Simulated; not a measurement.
# Mo2Rh: from a guess to a relaxed structure

The task: take a trial cell of Mo2Rh to zero force and stress.

Computed with an electronic-structure code (DFT PBE, scalar-relativistic, plane waves, PAW, unless a step's input says otherwise).

**1. The system as given**

It takes space group I4cm (No. 108, tetragonal). Conventional cell: a = 6.179 Å, b = 6.179 Å, c = 6.344 Å, α = 90.00°, β = 90.00°, γ = 90.00°. Mo (site symmetry m) has 1 Rh at 2.09 Å as nearest neighbours. Rh (site symmetry 2mm) is surrounded by 2 Mo at 2.09 Å.

Coordinates:

```cif
data_structure
_symmetry_space_group_name_H-M 'P 1'
_symmetry_Int_Tables_number 1
_cell_length_a 5.3993
_cell_length_b 5.3993
_cell_length_c 5.3993
_cell_angle_alpha 110.191
_cell_angle_beta 110.191
_cell_angle_gamma 108.042
_cell_volume 121.11
loop_
_atom_site_label
_atom_site_type_symbol
_atom_site_fract_x
_atom_site_fract_y
_atom_site_fract_z
_atom_site_occupancy
Mo1 Mo 0.06268 0.56268 0.95469 1
Mo2 Mo 0.60799 0.10799 0.04531 1
Mo3 Mo 0.56268 0.60799 0.50000 1
Mo4 Mo 0.10799 0.06268 0.50000 1
Rh1 Rh 0.43586 0.93586 0.50000 1
Rh2 Rh 0.93586 0.43586 0.50000 1
```

A structure generator made this guess: random cell by space group and Wyckoff sites (I4cm, No. 108). The dimensions are guesses.

**2. A first look at the guess**

input.yaml

```yaml
crystal:
  lattice:
    - [-3.08953851, 3.08953851, 3.1720276]
    - [3.08953851, -3.08953851, 3.1720276]
    - [3.08953851, 3.08953851, -3.1720276]
  atoms:
    - { symbol: Mo, position: [0.06267933, 0.56267933, 0.95468995] }
    - { symbol: Mo, position: [0.60798938, 0.10798938, 0.04531005] }
    - { symbol: Mo, position: [0.56267933, 0.60798938, 0.5] }
    - { symbol: Mo, position: [0.10798938, 0.06267933, 0.5] }
    - { symbol: Rh, position: [0.43586101, 0.93586101, 0.5] }
    - { symbol: Rh, position: [0.93586101, 0.43586101, 0.5] }
basis:
  ecutwfc: 420
kpoints:
  mp_grid: { grid: [4, 4, 4] }
hamiltonian:
  xc: pbe
scf:
  occupations: { method: gaussian, width: 0.1 }
  lower_state_search: "off"
output:
  forces: true
  stress: true
  eigenvalues: true
```

On the command line:

```console
$ dft run input.yaml --threads 1 --pin off --max-ram 2560MiB --backend cpu --events-out ev --progress --plain --runs-dir out
```

Log (excerpt; [...] marks lines left out):

```text
Warning: RAYON_NUM_THREADS=1 ignored (pool sized by the plan → 1); use --threads N
[...]
Pseudopotentials: kind: paw
Pseudopotential: Mo, paw, valence charge 14, recommended cutoff 420 eV (normal), Mo.paw
Pseudopotential: Rh, paw, valence charge 17, recommended cutoff 420 eV (normal), Rh.paw
Functional definition: PBE
[...]
Crystal: 6 atoms, lattice volume = 121.111 Å³
Basis set: ecut = 420 eV, 2363 PW (Γ), exchange–correlation on 80×80×80 points (8 copies of the dense FFT grid, shifted against one another)
Bands: 54, of which v1, the nominal top of the filled ones, is band 45 counted from 1 (44 counted from 0)
Symmetry: 8 space group operations
Space group: I4cm (ITA 108), of the structure as read, at distance tolerance 4.9e-5 Å
[...]
SCF converged after 8 iterations
Free energy (F): -32616.617176 eV
[...]
E sigma→0 (E₀):  -32616.590231 eV
Entropy (-TS):   -0.053891 eV (-8.982 meV/atom)
Fermi energy:    15.120554 eV
[...]
--- Forces (eV/Å), atoms counted from 1 ---
  atom   1  Mo     3.33591208     3.33591208    -3.58827804
  atom   2  Mo    -3.33591208    -3.33591208    -3.58827804
  atom   3  Mo    -3.33591208     3.33591208    -3.58827804
  atom   4  Mo     3.33591208    -3.33591208    -3.58827804
  atom   5  Rh    -0.00000000    -0.00000000     7.17649844
  atom   6  Rh    -0.00000000    -0.00000000     7.17649844
[...]
--- Stress (GPa, compression-positive) ---
       31.084385       0.000000       0.000000
        0.000000      31.084385      -0.000000
        0.000000       0.000000      -9.943462
  P = ⅓ Tr σ = 17.4084 GPa (174.084 kbar)
--- Band table (eV; the first three rows and the last of 13) ---
[...]
```

Run time: 6.6 s. Hardware: 1 thread of Arm Neoverse V2, shared host; peak memory 0.36 GiB.

The probe gives pressure 17.4 GPa, largest force 7.18 eV/Å, gap on this mesh none (metal). A cheap, loose relaxation comes first.

(Part 1 of 3 ends here.)
